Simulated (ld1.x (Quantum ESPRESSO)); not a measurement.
# Pseudopotential generation for antimony: TM, PBEsol

Aim: build the potential from the settings below, then test how well it stands in for the atom: other configurations, scattering, ghost states and the plane-wave cutoff that it needs.

The numbers are computed with ld1.x (Quantum ESPRESSO) 7.5 (PBEsol, scalar-relativistic, spin-unpolarised reference atom).

**1. The design**

Typed settings, in words:

```
element                 : antimony (Sb, Z = 51)
type                    : norm-conserving Troullier–Martins (Kleinman–Bylander form)
frozen core             : [Kr] 4d10
valence charge          : 5
reference configuration : 5s2 5p3
partial waves           : 5s (bound): rc 1.40 bohr; 5p (bound): rc 2.55 bohr; 5d channel at 0.1 Ry: rc 2.30 bohr
local potential         : the d channel
core correction         : not asked for
```

The outer shells as boxes (Hund's rule for the drawing; the calculation is spin-unpolarised):

```
[Kr] core
4d [↑↓][↑↓][↑↓][↑↓][↑↓]
5s [↑↓]
5p [↑ ][↑ ][↑ ]
```

An earlier all-electron run gives the scale for the radii.

All-electron outer shells of the reference configuration (PBEsol, scalar-relativistic, ld1.x):

| shell | level (eV) | outermost node (bohr) | outermost maximum (bohr) |
| --- | --- | --- | --- |
| 4p | -101.63 | 0.39 | 0.76 |
| 4d | -33.45 | 0.38 | 0.84 |
| 5s | -12.88 | 0.95 | 1.90 |
| 5p | -4.84 | 1.04 | 2.35 |

**2. The generation run**

Input file Sb.in:

```
 &input
   title='Sb', zed=51., rel=1, dft='PBESOL', iswitch=3,
   config='[Kr] 4d10 5s2 5p3 5d-2',
   nld=3, rlderiv=2.75, eminld=-3.0, emaxld=5.0, deld=0.02
 /
 &inputp
   pseudotype=2, tm=.true., lloc=2,
   nlcc=.false.,
   file_pseudopw='Sb.UPF', file_wfcaegen='ae.wfc', file_wfcncgen='nc.wfc', file_beta='beta', file_chi='chi'
 /
3
5S  1  0   2.00   0.00  1.40  1.40  0.0
5P  2  1   3.00   0.00  2.55  2.55  0.0
5D  3  2  -2.00   0.10  2.30  2.30  0.0
 &test
   configts(1)='5s2 5p3'
 /
```

Run with:

```sh
$ ld1.x < Sb.in > Sb.out
```

What the program wrote to Sb.out (without the banner and most projector matrices):

```text
     Program LD1 v.7.5
     --------------------------- All-electron run ----------------------------

     Sb
     scalar relativistic calculation

     atomic number is 51.00
     dft =PBESOL   lsd =0 sic =0 latt =0  beta=0.20 tr2=1.0E-14
     Exchange-correlation= PBESOL
                           (   1   4  10   8   0   0   0)
     mesh =1243 r(mesh) =  98.80758 a.u. xmin = -7.00 dx = 0.01250
     1 Ry =  13.60569312 eV, c = 137.03599908

     n l     nl                  e(Ry)          e(Ha)          e(eV)
     1 0     1S 1( 2.00)     -2226.2852     -1113.1426    -30290.1528
     2 0     2S 1( 2.00)      -338.7937      -169.3969     -4609.5235
     2 1     2P 1( 6.00)      -304.2004      -152.1002     -4138.8569
     3 0     3S 1( 2.00)       -66.4028       -33.2014      -903.4562
     3 1     3P 1( 6.00)       -55.1282       -27.5641      -750.0568
     4 0     4S 1( 2.00)       -10.9233        -5.4616      -148.6187
     4 1     4P 1( 6.00)        -7.4696        -3.7348      -101.6291
     3 2     3D 1(10.00)       -37.9122       -18.9561      -515.8217
     4 2     4D 1(10.00)        -2.4585        -1.2293       -33.4500
     5 0     5S 1( 2.00)        -0.9464        -0.4732       -12.8759
     5 1     5P 1( 3.00)        -0.3560        -0.1780        -4.8441

     final scf error:  4.5E-16 reached in  26 iterations

     Etot =  -12957.259597 Ry,   -6478.629799 Ha, -176292.497798 eV

     Ekin =   13551.099363 Ry,    6775.549682 Ha,  184372.099418 eV
     Encl =  -31344.154920 Ry,  -15672.077460 Ha, -426458.953045 eV
     Eh   =    5170.305457 Ry,    2585.152728 Ha,   70345.589396 eV
     Exc  =    -334.509497 Ry,    -167.254749 Ha,   -4551.233567 eV

     normalization and overlap integrals

     s(1S/1S) =  1.000000  <r> =   0.0284  <r2> =    0.0011  r(max) =   0.0184
     s(2S/2S) =  1.000000  <r> =   0.1227  <r2> =    0.0177  r(max) =   0.1034
     s(2P/2P) =  1.000000  <r> =   0.1071  <r2> =    0.0140  r(max) =   0.0826
     s(3S/3S) =  1.000000  <r> =   0.3308  <r2> =    0.1251  r(max) =   0.2991
     s(3P/3P) =  1.000000  <r> =   0.3289  <r2> =    0.1255  r(max) =   0.2918
     s(4S/4S) =  1.000000  <r> =   0.7908  <r2> =    0.7074  r(max) =   0.7266
     s(4P/4P) =  1.000000  <r> =   0.8525  <r2> =    0.8298  r(max) =   0.7639
     s(3D/3D) =  1.000000  <r> =   0.3055  <r2> =    0.1107  r(max) =   0.2449
     s(4D/4D) =  1.000000  <r> =   1.0310  <r2> =    1.2571  r(max) =   0.8442
     s(5S/5S) =  1.000000  <r> =   2.2237  <r2> =    5.6328  r(max) =   1.9025
     s(5P/5P) =  1.000000  <r> =   2.9067  <r2> =    9.8387  r(max) =   2.3530

     ------------------------ End of All-electron run ------------------------

     --------------------- Generating NC pseudopotential ---------------------

      Generating local pot.: lloc=2, matching radius rcloc =   2.3000

      Wfc   5S  rcut= 1.409  Using Troullier-Martins method

      Wfc   5P  rcut= 2.568  Using Troullier-Martins method

     ------------------- End of pseudopotential generation -------------------

     [... the all-electron block is printed once more ...]


     Computing logarithmic derivative in   2.75094
     Computing logarithmic derivative in   2.75094
     Computing the partial wave expansion
     R is outside the sphere for l=    0 j= 0.00
     R is outside the sphere for l=    1 j= 0.00
       no projector for channel:   2

     ---------------------- Testing the pseudopotential ----------------------

     Sb
     scalar relativistic calculation

     atomic number is 51.00   valence charge is  5.00
     dft =PBESOL   lsd =0 sic =0 latt =0  beta=0.20 tr2=1.0E-14
     mesh =1243 r(mesh) =  98.80758 xmin = -7.00 dx = 0.01250

     n l     nl             e AE (Ry)        e PS (Ry)    De AE-PS (Ry)
     1 0     5S   1( 2.00)       -0.94636       -0.94635       -0.00001
     2 1     5P   1( 3.00)       -0.35604       -0.35604        0.00000

     eps = 7.9E-15  iter = 69

     Etot =  -12957.259597 Ry,   -6478.629799 Ha, -176292.497798 eV
     Etotps =   -10.821893 Ry,      -5.410946 Ha,    -147.239349 eV

     Ekin =       3.654216 Ry,       1.827108 Ha,      49.718135 eV
     Encl =     -19.206601 Ry,      -9.603300 Ha,    -261.319119 eV
     Ehrt =       8.596316 Ry,       4.298158 Ha,     116.958836 eV
     Ecxc =      -2.467958 Ry,      -1.233979 Ha,     -33.578281 eV
     Epseu=      -1.397865 Ry,      -0.698932 Ha,     -19.018919 eV

     ---------------------- End of pseudopotential test ----------------------
```

Wall time 3.9 s (1 thread of Neoverse-V1, shared host). (Generation and the later configuration tests together.)

All-electron and pseudo partial waves u(r) = r·R(r), from the program's wave files:

```csv
r (bohr),5p AE,5p PS
0.128,0.0075,0.0033
0.255,0.1780,0.0130
0.382,0.0018,0.0294
0.510,-0.2013,0.0525
0.638,-0.2852,0.0826
0.765,-0.2545,0.1193
0.893,-0.1533,0.1632
1.020,-0.0230,0.2132
1.148,0.1123,0.2693
1.275,0.2365,0.3289
1.402,0.3439,0.3903
1.530,0.4334,0.4510
1.658,0.5046,0.5073
1.785,0.5583,0.5556
1.912,0.5973,0.5941
2.040,0.6238,0.6218
2.168,0.6393,0.6386
2.295,0.6458,0.6456
2.422,0.6447,0.6447
2.550,0.6376,0.6376
2.678,0.6257,0.6257
2.805,0.6101,0.6101
2.932,0.5916,0.5916
3.060,0.5708,0.5708
3.188,0.5484,0.5484
3.315,0.5252,0.5252
```

**3. Configuration tests**

Input file Sb.test.in:

```
 &input
   title='Sb', zed=51., rel=1, dft='PBESOL', iswitch=2,
   config='[Kr] 4d10 5s2 5p3 5d-2'
 /
 &test
   file_pseudo='Sb.UPF', nconf=8,
   configts(1)='5s2 5p3',
   configts(2)='5s2 5p2',
   configts(3)='5s2 5p1',
   configts(4)='5s2 5p0',
   configts(5)='5s2 5p3.3',
   configts(6)='5s2 5p2.5',
   configts(7)='5s1 5p4',
   configts(8)='5s1 5p3'
 /
```

Run with:

```sh
$ ld1.x < Sb.test.in > Sb.test.out
```

Sb.test.out, the pseudopotential blocks, each with the warnings that came before it:

```text
     Warning: convergence not achieved
     ---------------------- Testing the pseudopotential ----------------------

     Sb
     scalar relativistic calculation

     atomic number is 51.00   valence charge is  5.00
     dft =PBESOL   lsd =0 sic =0 latt =0  beta=0.20 tr2=1.0E-14
     mesh =1243 r(mesh) =  98.80758 xmin = -7.00 dx = 0.01250

     n l     nl             e AE (Ry)        e PS (Ry)    De AE-PS (Ry)
     1 0     5S   1( 2.00)       -0.94636       -0.94635       -0.00001
     2 1     5P   1( 3.00)       -0.35604       -0.35604        0.00000

     eps = 4.5E-12  iter =201

     Etot =  -12957.259598 Ry,   -6478.629799 Ha, -176292.497799 eV
     Etotps =   -10.821893 Ry,      -5.410946 Ha,    -147.239349 eV

     Ekin =       3.654216 Ry,       1.827108 Ha,      49.718135 eV
     Encl =     -19.206601 Ry,      -9.603300 Ha,    -261.319119 eV
     Ehrt =       8.596316 Ry,       4.298158 Ha,     116.958836 eV
     Ecxc =      -2.467958 Ry,      -1.233979 Ha,     -33.578281 eV
     Epseu=      -1.397865 Ry,      -0.698932 Ha,     -19.018919 eV

     ---------------------- End of pseudopotential test ----------------------

     Warning: convergence not achieved
     ---------------------- Testing the pseudopotential ----------------------

     Sb
     [...]
     n l     nl             e AE (Ry)        e PS (Ry)    De AE-PS (Ry)
     1 0     5S   1( 2.00)       -1.52208       -1.52485        0.00277
     2 1     5P   1( 2.00)       -0.88420       -0.88601        0.00180

     eps = 3.9E-12  iter =201

     Etot =  -12956.646314 Ry,   -6478.323157 Ha, -176284.153656 eV
     Etotps =   -10.207667 Ry,      -5.103833 Ha,    -138.882384 eV
     dEtot_ae =       0.613283 Ry
     dEtot_ps =       0.614226 Ry,   Delta E=      -0.000942 Ry

     [...]
     ---------------------- End of pseudopotential test ----------------------

     Warning: convergence not achieved
     ---------------------- Testing the pseudopotential ----------------------

     Sb
     [...]
     n l     nl             e AE (Ry)        e PS (Ry)    De AE-PS (Ry)
     1 0     5S   1( 2.00)       -2.16863       -2.17469        0.00606  !
     2 1     5P   1( 1.00)       -1.47929       -1.48317        0.00388

     eps = 7.5E-12  iter =201

     Etot =  -12955.469481 Ry,   -6477.734741 Ha, -176268.142026 eV
     Etotps =    -9.027599 Ry,      -4.513799 Ha,    -122.826740 eV
     dEtot_ae =       1.790116 Ry
     dEtot_ps =       1.794294 Ry,   Delta E=      -0.004177 Ry

     [...]
     ---------------------- End of pseudopotential test ----------------------

     Warning: convergence not achieved
     ---------------------- Testing the pseudopotential ----------------------

     Sb
     [...]
     n l     nl             e AE (Ry)        e PS (Ry)    De AE-PS (Ry)
     1 0     5S   1( 2.00)       -2.86490       -2.86991        0.00501  !
     2 1     5P   1( 0.00)       -2.12153       -2.12240        0.00087

     eps = 2.2E-11  iter =201

     Etot =  -12953.672829 Ry,   -6476.836415 Ha, -176243.697332 eV
     Etotps =    -7.227214 Ry,      -3.613607 Ha,     -98.331250 eV
     dEtot_ae =       3.586768 Ry
     dEtot_ps =       3.594679 Ry,   Delta E=      -0.007911 Ry

     [...]
     ---------------------- End of pseudopotential test ----------------------

     Warning: convergence not achieved
     ---------------------- Testing the pseudopotential ----------------------

     Sb
     [...]
     n l     nl             e AE (Ry)        e PS (Ry)    De AE-PS (Ry)
     1 0     5S   1( 2.00)       -0.79277       -0.79231       -0.00046
     2 1     5P   1( 3.30)       -0.21537       -0.21514       -0.00024

     eps = 9.4E-13  iter =201

     Etot =  -12957.345042 Ry,   -6478.672521 Ha, -176293.660329 eV
     Etotps =   -10.907317 Ry,      -5.453659 Ha,    -148.401611 eV
     dEtot_ae =      -0.085444 Ry
     dEtot_ps =      -0.085425 Ry,   Delta E=      -0.000020 Ry

     [...]
     ---------------------- End of pseudopotential test ----------------------

     Warning: convergence not achieved
     ---------------------- Testing the pseudopotential ----------------------

     Sb
     [...]
     n l     nl             e AE (Ry)        e PS (Ry)    De AE-PS (Ry)
     1 0     5S   1( 2.00)       -1.22354       -1.22471        0.00117
     2 1     5P   1( 2.50)       -0.61010       -0.61083        0.00074

     eps = 3.1E-12  iter =201

     Etot =  -12957.019049 Ry,   -6478.509524 Ha, -176289.224965 eV
     Etotps =   -10.581117 Ry,      -5.290559 Ha,    -143.963433 eV
     dEtot_ae =       0.240549 Ry
     dEtot_ps =       0.240775 Ry,   Delta E=      -0.000226 Ry

     [...]
     ---------------------- End of pseudopotential test ----------------------

     Warning: convergence not achieved
     ---------------------- Testing the pseudopotential ----------------------

     Sb
     [...]
     n l     nl             e AE (Ry)        e PS (Ry)    De AE-PS (Ry)
     1 0     5S   1( 1.00)       -1.00500       -1.00354       -0.00146
     2 1     5P   1( 4.00)       -0.39863       -0.39929        0.00066

     eps = 8.0E-12  iter =201

     Etot =  -12956.661195 Ry,   -6478.330597 Ha, -176284.356111 eV
     Etotps =   -10.224260 Ry,      -5.112130 Ha,    -139.108151 eV
     dEtot_ae =       0.598403 Ry
     dEtot_ps =       0.597632 Ry,   Delta E=       0.000771 Ry

     [...]
     ---------------------- End of pseudopotential test ----------------------

     Warning: convergence not achieved
     ---------------------- Testing the pseudopotential ----------------------

     Sb
     [...]
     n l     nl             e AE (Ry)        e PS (Ry)    De AE-PS (Ry)
     1 0     5S   1( 1.00)       -1.58275       -1.58377        0.00102
     2 1     5P   1( 3.00)       -0.93236       -0.93498        0.00262

     eps = 2.5E-12  iter =201

     Etot =  -12956.002182 Ry,   -6478.001091 Ha, -176275.389786 eV
     Etotps =    -9.563542 Ry,      -4.781771 Ha,    -130.118613 eV
     dEtot_ae =       1.257416 Ry
     dEtot_ps =       1.258351 Ry,   Delta E=      -0.000935 Ry

     [...]
     ---------------------- End of pseudopotential test ----------------------
```

The tests as a table, with energies relative to 5s2 5p3. A star marks tests that logged a warning.

```csv
valence configuration,charge,ΔE all-electron (eV),error AE − PS (meV)
5s2 5p2 *,+1,8.344,-13
5s2 5p1 *,+2,24.356,-57
5s2 5p0 *,+3,48.800,-108
5s2 5p3.3 *,-0.3,-1.163,-0.3
5s2 5p2.5 *,+0.5,3.273,-3.1
5s1 5p4 *,0,8.142,+10
5s1 5p3 *,+1,17.108,-13
```

**4. Does it scatter like the atom?**

Taken from the files of the generation run. The phase is arctan(r·u′/u) with u = r·R, unwrapped, with energies in Ry. A pole is an energy at which the radial function vanishes at the test radius. The pseudo phase is shifted by a multiple of π to meet the all-electron one at the reference energy. Levels narrower than the energy grid can be missing from the poles. The last column is the largest difference on the grid between −1 and +1 Ry.

| channel | radius (bohr) | reference (Ry) | poles AE | poles PS | window around the reference with phases within 0.05 rad (Ry) | largest difference near zero (rad) |
| --- | --- | --- | --- | --- | --- | --- |
| s | 2.75 | -0.95 | -0.04 | 0.00, 2.35 | below 2.0 | 0.020 |
| p | 2.75 | -0.36 | 1.15 | 1.25 | below 2.6 | 0.011 |
| d | 2.75 | 0.10 | -2.43, 3.25 | 1.81 | -2.2 to 0.6 | 0.189 |

Phases (rad) along the scan:

```csv
E (Ry),d AE,d PS,p AE,p PS
-3.00,1.340,-1.779,1.324,1.327
-2.52,0.979,-1.796,1.291,1.294
-2.04,-1.785,-1.819,1.240,1.244
-1.56,-1.831,-1.848,1.150,1.155
-1.08,-1.879,-1.890,0.946,0.952
-0.60,-1.949,-1.956,0.238,0.241
-0.12,-2.073,-2.075,-0.990,-0.987
0.36,-2.355,-2.361,-1.374,-1.367
0.84,-3.156,-3.345,-1.516,-1.504
1.32,-4.084,-4.362,-1.596,-1.579
1.80,-4.428,-4.708,-1.656,-1.632
2.28,-4.573,-4.984,-1.713,-1.676
2.76,-4.655,-5.736,-1.780,-1.720
3.24,-4.711,-7.178,-1.877,-1.771
3.72,-4.757,-7.544,-2.062,-1.839
4.20,-4.801,-7.673,-2.562,-1.944
4.68,-4.849,-7.742,-3.675,-2.148
```

**5. Plane-wave convergence, by spherical Bessel functions**

A separate test, outside the generator: the pseudo-atom's Hamiltonian at the reference potential is diagonalised in spherical Bessel functions j_l(qr) that vanish at 20 bohr, with q² up to the cutoff.

All-electron valence levels (Ry): 5s -0.9464, 5p -0.3560. The lowest levels of each channel (Ry) by cutoff; the last column sums, over occupied levels, occupation times the distance from the level at 400 Ry. A positive value at high cutoff is not a bound level.

```csv
cutoff (Ry),s #1,s #2,p #1,p #2,d #1,f #1,Σ f·Δε (mRy)
8,-35.0642,-0.8556,-0.7273,-0.2841,0.0546,0.1101,397.4
15,-41.9175,-0.8728,-8.5535,-0.3558,0.0545,0.1101,148.0
21,-43.2605,-0.8798,-10.3820,-0.3558,0.0542,0.1101,133.7
35,-47.4417,-0.9314,-10.6631,-0.3560,0.0539,0.1101,30.0
45,-47.5557,-0.9423,-10.6680,-0.3560,0.0539,0.1101,8.2
50,-47.5921,-0.9425,-10.6712,-0.3560,0.0539,0.1101,7.8
60,-47.6445,-0.9429,-10.6731,-0.3560,0.0539,0.1101,6.9
90,-47.6842,-0.9437,-10.6789,-0.3560,0.0539,0.1101,5.3
120,-47.8346,-0.9454,-10.6791,-0.3560,0.0539,0.1101,1.9
160,-47.8835,-0.9458,-10.6793,-0.3560,0.0539,0.1101,1.1
180,-47.9194,-0.9462,-10.6793,-0.3560,0.0539,0.1101,0.4
230,-47.9280,-0.9463,-10.6793,-0.3560,0.0539,0.1101,0.2
400,-47.9379,-0.9464,-10.6793,-0.3560,0.0539,0.1101,0.0
```

The sum stays within 10 mRy from 45 Ry and within 1 mRy from 180 Ry. The sum leaves out empty levels, which can need more. Ghost test: ghost states, bound below the all-electron valence or empty levels of the same l: s at -652.2 eV, p at -145.3 eV.

**6. Summary of results**

| quantity | value |
| --- | --- |
| cutoffs for 10 and 1 mRy, occupied levels | 45 Ry and 180 Ry |
| bound ghosts | s at -652.23 eV, p at -145.30 eV |
| largest test error (AE − PS) | -108 meV, for 5s2 5p0 (one of 8 tests with a warning) |
| largest phase difference near zero energy, channels read | 0.189 rad |

In words: It has a bound ghost (s, p), a state that the atom doesn't have, and that rules the file out. By total energies transferability is fair for so large an energy: the largest error is 108 meV on 48.8 eV, for 5s2 5p0. That test lies far up in energy; among those under 40 eV, nearer to bonding, the largest error is 57 meV. The potential is of middling hardness: the looser tolerance needs 45 Ry. The tighter tolerance needs 180 Ry, and converged work needs a cutoff nearer that. The slowest occupied level is 5s: taken alone it needs 120 Ry to come within 1 mRy, against 15 Ry for 5p. Of the channels read, d scatters worst near zero energy, by up to 0.19 rad. All of this concerns the isolated atom, not yet a solid.
